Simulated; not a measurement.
# KZn5Pd: a trial structure relaxed, part 3 of 3

Aim: relax KZn5Pd from this start, YbGa5Co type (P4/mmm, No. 123), and see where it ends.

DFT PBE, scalar-relativistic, plane waves, PAW.

## (4) Relaxing cell and atoms

File input.yaml:

```yaml
crystal:
  lattice:
    - [4.4734916161, 0.0, 0.0]
    - [0.0, 4.4734916161, 0.0]
    - [0.0, 0.0, 7.3624208689]
  atoms:
    - { symbol: K, position: [0.0, 0.0, 0.0] }
    - { symbol: Zn, position: [0.5, 0.5, 0.0] }
    - { symbol: Zn, position: [0.5, 0.0, 0.3177891857] }
    - { symbol: Zn, position: [0.0, 0.5, 0.3177891857] }
    - { symbol: Zn, position: [0.5, 0.0, 0.6822108143] }
    - { symbol: Zn, position: [0.0, 0.5, 0.6822108143] }
    - { symbol: Pd, position: [0.0, 0.0, 0.5] }
basis:
  ecutwfc: 420
kpoints:
  mp_grid: { grid: [8, 8, 6] }
hamiltonian:
  xc: pbe
scf:
  occupations: { method: gaussian, width: 0.1 }
output:
  forces: true
  stress: true
  eigenvalues: true
relax:
  adjacent_minimum: "off"
  f_tol: 0.01
  max_steps: 80
  cell: { stress_tol: 0.05 }
```

Command:

```console
dft run input.yaml --threads 1 --pin off --max-ram 2560MiB --backend cpu --events-out ev --progress --plain --runs-dir out
```

What it wrote:

```text
Warning: RAYON_NUM_THREADS=1 ignored (pool sized by the plan → 1); use --threads N
Engine: dft, x86_64-unknown-linux-gnu
Pseudopotentials: kind: paw
Pseudopotential: K, paw, valence charge 9, recommended cutoff 420 eV (normal), K.paw
Pseudopotential: Zn, paw, valence charge 12, recommended cutoff 420 eV (normal), Zn.paw
Pseudopotential: Pd, paw, valence charge 18, recommended cutoff 420 eV (normal), Pd.paw
Functional definition: PBE
  parameter kappa = 0.804
  parameter beta = 0.06672455060314922
  exchange = pbe_x(kappa = kappa, mu = beta*pi^2/3)
  correlation = pbe_c(beta = beta)
Crystal: 7 atoms, lattice volume = 147.338 Å³
Basis set: ecut = 420 eV, 2905 PW (Γ), exchange–correlation on 60×60×100 points (8 copies of the dense FFT grid, shifted against one another)
Bands: 53, of which v1, the nominal top of the filled ones, is band 44 counted from 1 (43 counted from 0)
Symmetry: 16 space group operations
Space group: P4/mmm (ITA 123), of the structure as read, at distance tolerance 5.3e-5 Å
k-points: 60 of 384
Non-local potential: K, projectors of the file, l = 0: 3, l = 1: 2, l = 2: 2
Non-local potential: Zn, projectors of the file, l = 0: 2, l = 1: 2, l = 2: 3, l = 3: 1
Non-local potential: Pd, projectors of the file, l = 0: 2, l = 1: 2, l = 2: 2, l = 3: 1
PAW form: soft (Blöchl's): semilocal exchange-correlation on the pseudo side does not see the compensation charge
PAW one-centre angular grid: K, 110 points (default); XC on 64 Gauss nodes
PAW one-centre angular grid: Zn, 590 points (default); XC on 64 Gauss nodes
PAW one-centre angular grid: Pd, 590 points (default); XC on 64 Gauss nodes
Initial density: superposition of atomic densities (neutral atoms: chi_scale 0, normalization atom), corrected by the library's trained network
Initial wavefunctions: pseudopotential atomic-orbital guess
Functional: x = pbe(κ = 0.804, μ = 0.2195149727645171), c = pbe(β = 0.06672455060314922)
SCF iter   1: F=—  HF=-25105.399868 eV  |F-HF|=—  |Δ(HF+E_count)|=         —  Δρ=2.44e-3  dr2=9.05e-3  ethr=1.77e-3  ⟨swp⟩=9.5  Hψ=13573  notcnv=0  defer=6
preconditioner: auto → LDOS  [metal: Δε(μ)=0.014 eV  Ē_g=9.793 eV  σ=0.100 eV  W_gap=0.08  n_scr=36 (ndim 8)  ℏωp=26.8 eV  f_vac=0.012  D(μ)=2.50/eV (n_scr^D=16)  β→1.0]
SCF iter   2: F=—  HF=-25105.401514 eV  |F-HF|=—  |Δ(HF+E_count)|=   1.65e-3  Δρ=2.29e-3  dr2=7.69e-3  ethr=1.04e-5  ⟨swp⟩=2.1  Hψ=6221  notcnv=0  defer=7
SCF iter   3: F=—  HF=-25105.399871 eV  |F-HF|=—  |Δ(HF+E_count)|=   1.64e-3  Δρ=6.66e-4  dr2=5.83e-4  ethr=8.84e-6  ⟨swp⟩=2.0  Hψ=5578  notcnv=0  defer=8
SCF iter   4: F=—  HF=-25105.399725 eV  |F-HF|=—  |Δ(HF+E_count)|=   1.46e-4  Δρ=3.18e-4  dr2=1.32e-4  ethr=6.71e-7  ⟨swp⟩=2.0  Hψ=5113  notcnv=0  defer=7
SCF iter   5: F=—  HF=-25105.399684 eV  |F-HF|=—  |Δ(HF+E_count)|=   4.10e-5  Δρ=5.02e-5  dr2=5.69e-6  ethr=1.51e-7  ⟨swp⟩=2.0  Hψ=5095  notcnv=0  defer=7
SCF iter   6: F=—  HF=-25105.399630 eV  |F-HF|=—  |Δ(HF+E_count)|=   5.42e-5  Δρ=1.69e-5  dr2=4.34e-7  ethr=6.54e-9  ⟨swp⟩=2.0  Hψ=3890  notcnv=0  defer=7
SCF iter   7: F=-25105.399631 eV  HF=-25105.399631 eV  |F-HF|=1.11e-8  |Δ(HF+E_count)|=   2.95e-7  Δρ=4.64e-6  dr2=4.32e-8  ethr=1.15e-10  ⟨swp⟩=8.8  Hψ=13845  notcnv=0
SCF 1 converged in 7 iterations: F = -25105.399631 eV  dr2 = 4.32e-8
relax step   1: F+E_penalty+E_count = -25105.39963050 eV  Δ(F+E_penalty+E_count) = +0.000e0 eV  max|allowed force component| = 2.066e-2 eV/Å  Δτ_max = 0.0000 Å  P = -0.000 GPa  Ω = 147.338 Å³  (7 SCF iters, dr2 threshold 1.00e-7 eV, accepted)
Crystal: 7 atoms, lattice volume = 147.438 Å³
Basis set: ecut = 420 eV, 2921 PW (Γ), exchange–correlation on 60×60×100 points (8 copies of the dense FFT grid, shifted against one another)
Initial density: handed on by an earlier stage of this run
Initial wavefunctions: those handed on with the density
iter 1 solved again at ethr=1.27e-7 eV; its pass at ethr=3.10e-3 eV (dr2=1.11e-4 eV) is discarded
SCF iter   1: F=—  HF=-25105.400066 eV  |F-HF|=—  |Δ(HF+E_count)|=         —  Δρ=1.63e-4  dr2=9.07e-5  ethr=1.27e-7  ⟨swp⟩=2.9  Hψ=13956  notcnv=0
preconditioner: auto → LDOS  [metal: Δε(μ)=0.001 eV  Ē_g=9.790 eV  σ=0.100 eV  W_gap=0.00  n_scr=36 (ndim 8)  ℏωp=26.8 eV  f_vac=0.014  D(μ)=2.51/eV (n_scr^D=16)  β→1.0]
SCF iter   2: F=—  HF=-25105.400002 eV  |F-HF|=—  |Δ(HF+E_count)|=   6.38e-5  Δρ=1.09e-4  dr2=1.72e-5  ethr=1.04e-7  ⟨swp⟩=2.0  Hψ=5310  notcnv=0
SCF iter   3: F=—  HF=-25105.399993 eV  |F-HF|=—  |Δ(HF+E_count)|=   8.62e-6  Δρ=7.34e-5  dr2=5.54e-6  ethr=1.98e-8  ⟨swp⟩=2.0  Hψ=5314  notcnv=0
SCF iter   4: F=—  HF=-25105.399991 eV  |F-HF|=—  |Δ(HF+E_count)|=   2.63e-6  Δρ=1.04e-5  dr2=5.63e-7  ethr=6.37e-9  ⟨swp⟩=2.0  Hψ=5097  notcnv=0
SCF iter   5: F=—  HF=-25105.399991 eV  |F-HF|=—  |Δ(HF+E_count)|=   6.38e-8  Δρ=3.65e-6  dr2=3.72e-8  ethr=6.48e-10  ⟨swp⟩=2.3  Hψ=4060  notcnv=0
SCF iter   6: F=-25105.399991 eV  HF=-25105.399991 eV  |F-HF|=2.86e-9  |Δ(HF+E_count)|=   7.24e-9  Δρ=1.67e-6  dr2=5.16e-9  ethr=3.07e-11  ⟨swp⟩=4.1  Hψ=10295  notcnv=0
SCF 2 converged in 6 iterations: F = -25105.399991 eV  dr2 = 5.16e-9
relax step   2: F+E_penalty+E_count = -25105.39999065 eV  Δ(F+E_penalty+E_count) = -3.602e-4 eV  max|allowed force component| = 6.991e-3 eV/Å  Δτ_max = 0.0036 Å  P = +0.020 GPa  Ω = 147.438 Å³  energy of the carried Pulay correction = -3.356e-5 eV  (6 SCF iters, dr2 threshold 2.67e-8 eV, accepted)
Crystal: 7 atoms, lattice volume = 147.697 Å³
iter 1 solved again at ethr=4.57e-7 eV; its pass at ethr=3.10e-3 eV (dr2=3.97e-4 eV) is discarded
SCF iter   1: F=—  HF=-25105.400173 eV  |F-HF|=—  |Δ(HF+E_count)|=         —  Δρ=2.91e-4  dr2=4.03e-4  ethr=4.57e-7  ⟨swp⟩=2.0  Hψ=13858  notcnv=0
preconditioner: auto → LDOS  [metal: Δε(μ)=0.029 eV  Ē_g=9.788 eV  σ=0.100 eV  W_gap=0.16  n_scr=36 (ndim 8)  ℏωp=26.8 eV  f_vac=0.013  D(μ)=2.54/eV (n_scr^D=16)  β→1.0]
SCF iter   2: F=—  HF=-25105.400131 eV  |F-HF|=—  |Δ(HF+E_count)|=   4.16e-5  Δρ=2.35e-4  dr2=8.52e-5  ethr=4.57e-7  ⟨swp⟩=2.0  Hψ=4856  notcnv=0
SCF iter   3: F=—  HF=-25105.400060 eV  |F-HF|=—  |Δ(HF+E_count)|=   7.12e-5  Δρ=1.22e-4  dr2=1.55e-5  ethr=9.79e-8  ⟨swp⟩=2.0  Hψ=5675  notcnv=0
SCF iter   4: F=—  HF=-25105.400052 eV  |F-HF|=—  |Δ(HF+E_count)|=   7.95e-6  Δρ=2.80e-5  dr2=1.68e-6  ethr=1.78e-8  ⟨swp⟩=2.0  Hψ=5103  notcnv=0
SCF iter   5: F=—  HF=-25105.400052 eV  |F-HF|=—  |Δ(HF+E_count)|=   1.97e-7  Δρ=6.44e-6  dr2=1.22e-7  ethr=1.93e-9  ⟨swp⟩=2.0  Hψ=4825  notcnv=0
SCF iter   6: F=-25105.400052 eV  HF=-25105.400052 eV  |F-HF|=2.85e-9  |Δ(HF+E_count)|=   4.65e-9  Δρ=2.70e-6  dr2=9.75e-9  ethr=1.89e-11  ⟨swp⟩=4.4  Hψ=11373  notcnv=0
SCF 3 converged in 6 iterations: F = -25105.400052 eV  dr2 = 9.75e-9
relax step   3: F+E_penalty+E_count = -25105.40005168 eV  Δ(F+E_penalty+E_count) = -6.102e-5 eV  max|allowed force component| = 7.148e-4 eV/Å  Δτ_max = 0.0033 Å  P = -0.010 GPa  Ω = 147.697 Å³  energy of the carried Pulay correction = -1.206e-4 eV  (6 SCF iters, dr2 threshold 1.65e-8 eV, accepted)
Initial wavefunctions: pseudopotential atomic-orbital guess (no wavefunctions were taken with the density)
iter 1 solved again at ethr=2.08e-7 eV; its pass at ethr=3.10e-3 eV (dr2=1.81e-4 eV) is discarded
SCF iter   1: F=—  HF=-25105.400147 eV  |F-HF|=—  |Δ(HF+E_count)|=         —  Δρ=7.67e-5  dr2=1.98e-7  ethr=2.08e-7  ⟨swp⟩=3.0  Hψ=21521  notcnv=0
preconditioner: auto → LDOS  [metal: Δε(μ)=0.025 eV  Ē_g=9.786 eV  σ=0.100 eV  W_gap=0.14  n_scr=36 (ndim 8)  ℏωp=26.8 eV  f_vac=0.013  D(μ)=2.54/eV (n_scr^D=16)  β→1.0]
SCF iter   2: F=—  HF=-25105.400191 eV  |F-HF|=—  |Δ(HF+E_count)|=   4.41e-5  Δρ=8.17e-6  dr2=6.40e-8  ethr=2.28e-10  ⟨swp⟩=2.1  Hψ=5852  notcnv=0
SCF iter   3: F=—  HF=-25105.400191 eV  |F-HF|=—  |Δ(HF+E_count)|=   2.47e-8  Δρ=1.05e-5  dr2=9.38e-8  ethr=7.36e-11  ⟨swp⟩=2.0  Hψ=5320  notcnv=0
SCF iter   4: F=—  HF=-25105.400191 eV  |F-HF|=—  |Δ(HF+E_count)|=   1.14e-8  Δρ=2.18e-6  dr2=4.23e-9  ethr=7.36e-11  ⟨swp⟩=2.0  Hψ=4884  notcnv=0
SCF iter   5: F=—  HF=-25105.400191 eV  |F-HF|=—  |Δ(HF+E_count)|=   3.00e-9  Δρ=4.71e-7  dr2=2.69e-10  ethr=4.86e-12  ⟨swp⟩=2.0  Hψ=5264  notcnv=0
SCF iter   6: F=-25105.400191 eV  HF=-25105.400191 eV  |F-HF|=4.37e-11  |Δ(HF+E_count)|=  2.91e-11  Δρ=6.88e-8  dr2=8.75e-12  ethr=1.00e-12  ⟨swp⟩=5.0  Hψ=12042  notcnv=0
SCF 4 converged in 6 iterations: F = -25105.400191 eV  dr2 = 8.75e-12
relax step   4: F+E_penalty+E_count = -25105.40019143 eV  Δ(F+E_penalty+E_count) = -1.398e-4 eV  max|allowed force component| = 6.749e-4 eV/Å  Δτ_max = 0.0000 Å  P = -0.010 GPa  Ω = 147.697 Å³  stress off target by 1.44e-2 GPa  SCF on the basis re-selected at this cell (its energy is not comparable with the rows above)  (6 SCF iters)
basis re-selected at this cell: Δ(F+E_penalty+E_count) = -1.398e-4 eV, ΔP = +0.000 GPa vs the last step (what re-selecting the basis moved, of the pressure what is left beyond the Pulay correction that the steps carried, after the strain that the cell walked since its last selection, with what the two solves' SCF thresholds leave and, on support functions, any second-order correction that the steps lacked; it is no measure of the basis error at this ecutwfc). This SCF's stress stands 1.44e-2 GPa from its target on what of the cell is left free (relax.cell.stress_tol is 5.00e-2 GPa) and its largest allowed force component is 6.75e-4 eV/Å (relax.f_tol is 1.00e-2 eV/Å): within both
SCF converged after 6 iterations
Free energy (F): -25105.400191 eV
Harris-Foulkes:  -25105.400191 eV  (|F-HF|=4.37e-11)
Internal energy: -25105.387506 eV  (E = F + TS)
E sigma→0 (E₀):  -25105.393849 eV
Entropy (-TS):   -0.012686 eV (-1.812 meV/atom)
Fermi energy:    8.188017 eV
--- Per-component energies (eV) ---
  E_band       = -318.422580
  E_kinetic    = 1420.933540
  E_local      = -12820.040349  (includes V_loc(G=0)·N_el)
  E_nonlocal   = 3289.489124
  E_hartree    = 5376.459488
  E_xc         = -987.426042
  E_vxc        = -632.355042  (∫ρ·V_xc dr)
  E_paw        = -13662.937640  (= ΣΔE_a)
  E_vpaw       = -2329.367102  (= ΣTr[D̂ρ^β])
  E_aug_tail   = -0.001689  (compensation charges beyond the density's cutoff)
  E_ewald      = -7721.863938
  E_smearing   = -0.012686  (= −TS)
  E_closure    = -0.000000  (closes the sum)
  Σ components = -25105.400191   (vs F -25105.400191, Δ=0.00e0)
--- Forces (eV/Å), atoms counted from 1 ---
  atom   1  K      0.00000000     0.00000000     0.00000000
  atom   2  Zn     0.00000000    -0.00000000     0.00000000
  atom   3  Zn     0.00000000     0.00000000    -0.00067489
  atom   4  Zn     0.00000000     0.00000000    -0.00067489
  atom   5  Zn    -0.00000000     0.00000000     0.00067489
  atom   6  Zn    -0.00000000     0.00000000     0.00067489
  atom   7  Pd    -0.00000000     0.00000000     0.00000000
  max |Σ_I F_I| component: 5.62e-28 eV/Å
--- Stress (GPa, compression-positive) ---
       -0.014434       0.000000       0.000000
        0.000000      -0.014434      -0.000000
        0.000000      -0.000000      -0.001996
  P = ⅓ Tr σ = -0.0103 GPa (-0.103 kbar)
--- Band table (eV; the first three rows and the last of 60) ---
  k-point 0: bands = ["-76.4307", "-42.1921", "-42.1921", "-42.1249", "-22.1016", "-5.7142", "-5.6961", "-5.6961", "0.4813", "0.8341", "0.8571", "0.9174", "1.0066", "1.0328", "1.0328", "1.0827", "1.0888", "1.0888", "1.1070", "1.1444", "1.1451", "1.1973", "1.2249", "1.2249", "1.2926", "1.3076", "1.3076", "1.3588", "1.4362", "1.4753", "1.4753", "1.5445", "1.5507", "1.5684", "3.7892", "3.7913", "3.9482", "4.9133", "4.9133", "5.5341", "5.6151", "8.4196", "8.4196", "8.8674", "9.9206", "11.3474", "11.4080", "11.4080", "11.5105", "11.6293", "12.3031", "12.3031", "13.1364"]
  k-point 1: bands = ["-76.4307", "-42.1922", "-42.1922", "-42.1249", "-22.1016", "-5.7157", "-5.6961", "-5.6961", "0.5391", "0.8398", "0.8710", "0.9208", "1.0033", "1.0033", "1.0184", "1.0718", "1.1014", "1.1238", "1.1238", "1.1296", "1.1519", "1.1820", "1.2276", "1.2276", "1.3046", "1.3115", "1.3115", "1.3561", "1.4364", "1.4628", "1.4628", "1.5483", "1.5507", "1.5684", "3.0270", "3.9484", "4.5761", "4.9161", "4.9161", "5.5341", "5.7294", "8.4431", "8.4431", "8.8318", "9.8296", "10.1469", "11.0615", "11.0615", "11.8437", "12.3904", "12.8161", "12.8161", "13.7328"]
  k-point 2: bands = ["-76.4307", "-42.1921", "-42.1921", "-42.1249", "-22.1016", "-5.7187", "-5.6961", "-5.6961", "0.6713", "0.8522", "0.9052", "0.9286", "0.9723", "0.9723", "1.0491", "1.0530", "1.0903", "1.0920", "1.1585", "1.1585", "1.1628", "1.1659", "1.2457", "1.2457", "1.3199", "1.3199", "1.3218", "1.3517", "1.4316", "1.4316", "1.4365", "1.5507", "1.5554", "1.5684", "2.4283", "3.9489", "4.9218", "4.9218", "5.0549", "5.5341", "6.2584", "8.4941", "8.4941", "8.7590", "8.8519", "9.7108", "10.6642", "10.6642", "12.6438", "12.7795", "13.7133", "13.7133", "13.8288"]
  k-point 59: bands = ["-76.4306", "-42.1926", "-42.1926", "-42.1246", "-22.0940", "-5.7890", "-5.7890", "-5.6829", "0.8405", "0.9439", "0.9439", "0.9440", "1.0105", "1.0105", "1.0117", "1.0404", "1.0404", "1.0885", "1.1485", "1.1549", "1.2225", "1.2225", "1.2656", "1.2828", "1.2828", "1.2981", "1.3117", "1.3507", "1.3507", "1.4243", "1.4718", "1.5253", "1.5253", "4.3428", "4.3428", "4.4854", "4.4854", "4.5849", "4.8019", "5.0853", "5.3875", "5.9319", "7.1724", "7.1724", "7.5498", "7.6030", "9.8162", "9.8162", "10.8486", "12.2835", "12.2835", "12.8502", "14.8825"]
--- Relaxed structure (3 steps of the walk, 3 accepted, 1 SCFs on fresh bases) ---
  F+E_penalty+E_count = -25105.40019143 eV   max|allowed force component| = 6.749e-4 eV/Å   (the final SCF, on the basis selected at the relaxed cell)
  cell:  # Å, volume = 147.6972 Å³
    - [4.46865722032497, -8.156161548123987e-35, 0.0]
    - [-8.156161548123987e-35, 4.46865722032497, 0.0]
    - [0.0, 0.0, 7.396361828477548]
  atoms:
    - { symbol: K, position: [-2.282335354998316e-37, 2.40245826841928e-37, 0.0] }
    - { symbol: Zn, position: [0.5, 0.5, 0.0] }
    - { symbol: Zn, position: [0.5, -9.609833073677178e-38, 0.3187229365441245] }
    - { symbol: Zn, position: [-6.006145671048136e-38, 0.5, 0.3187229365441245] }
    - { symbol: Zn, position: [0.5, -1.201229134209547e-38, 0.6812770634558755] }
    - { symbol: Zn, position: [-6.006145671048136e-38, 0.5, 0.6812770634558755] }
    - { symbol: Pd, position: [2.3784336857350872e-36, -2.642704095261208e-37, 0.5000000000000001] }
```

Run time: 2.7 min. Hardware: 1 thread of Intel Xeon at 2.70GHz, shared host; peak memory 0.66 GiB.

Step by step:

```
step  E - E(step 1) (eV/cell)  largest force component (eV/Å)  pressure (GPa)  volume (Å³)
   1                   0.0000                          0.0207            0.00       147.34
   2                  -0.0004                          0.0070            0.02       147.44
   3                  -0.0004                          0.0007           -0.01       147.70
   4                  -0.0006                          0.0007           -0.01       147.70
```

Step 1 is the start. Step 4 repeats the geometry before it on a plane-wave basis chosen anew for that cell, so its energy need not be comparable with the rows above.

|  | before | after | change |
| --- | --- | --- | --- |
| a (Å) | 4.473 | 4.469 | -0.1 % |
| b (Å) | 4.473 | 4.469 | -0.1 % |
| c (Å) | 7.362 | 7.396 | +0.5 % |
| volume (Å³/atom) | 21.05 | 21.10 | +0.2 % |
| shortest distance (Å) | 2.608 | 2.606 | -0.1 % |
| space group (0.01 Å) | P4/mmm | P4/mmm | same |

Forces and stress were held to the start's 16 operations: a distortion of lower symmetry was not tested.

## (5) A further run, with the input changed

File input.yaml:

```yaml
crystal:
  lattice:
    - [4.4686572203, 0.0, 0.0]
    - [0.0, 4.4686572203, 0.0]
    - [0.0, 0.0, 7.3963618285]
  atoms:
    - { symbol: K, position: [0.0, 0.0, 0.0] }
    - { symbol: Zn, position: [0.5, 0.5, 0.0] }
    - { symbol: Zn, position: [0.5, 0.0, 0.3187229365] }
    - { symbol: Zn, position: [0.0, 0.5, 0.3187229365] }
    - { symbol: Zn, position: [0.5, 0.0, 0.6812770635] }
    - { symbol: Zn, position: [0.0, 0.5, 0.6812770635] }
    - { symbol: Pd, position: [0.0, 0.0, 0.5] }
basis:
  ecutwfc: 420
kpoints:
  mp_grid: { grid: [8, 8, 6] }
hamiltonian:
  xc: pbe
scf:
  max_iter: 100
output:
  forces: true
  eigenvalues: true
  stress: true
```

Command:

```console
dft run input.yaml --threads 1 --pin off --max-ram 2560MiB --backend cpu --events-out ev --progress --plain --runs-dir out
```

What it wrote:

```text
Error: YAML parse error: `scf.occupations.method` is required: fixed only where the cell keeps a band gap throughout the run, explicit beside scf.occupations.values (under evaluate: without them), else a smearing such as fermi_dirac (scf.occupations.width is optional; its entry in the input reference gives the default)
```

Run time: 0.04 s. Hardware: 1 thread of Intel Xeon at 2.70GHz, shared host; peak memory 0.028 GiB.

## (6) What went wrong

The run ended at the input check. The line that matters: «`scf.occupations.method` is required: fixed only where the cell keeps a band gap throughout the run, explicit beside scf.occupations.values (under evaluate: without them) ...»

In the input, scf.occupations.method is missing; scf.occupations.width is missing. The input leaves out something that has no default.

The cure: set scf.occupations.method to gaussian and scf.occupations.width to 0.1.

## (7) Results

The summary covers parts 1 to 3. Changes of volume or cell count from the first structure of part 1.

Formation energies count from the elements, computed with the same settings in runs not shown here.

```
                          quantity                                                                      value
                              cell  a = 4.469 Å, b = 4.469 Å, c = 7.396 Å, α = 90.00°, β = 90.00°, γ = 90.00°
                       space group                                                           P4/mmm (No. 123)
                            volume                                                              21.10 Å³/atom
                   gap on the mesh                                                               none (metal)
formation energy from the elements                                                             +0.056 eV/atom
```

In words: The space group stayed P4/mmm, and from the first guess the volume went from 17.01 to 21.10 Å³/atom. The formation energy of +0.06 eV/atom is positive, so the elements lie lower than this structure; another structure of the compound can lie lower.
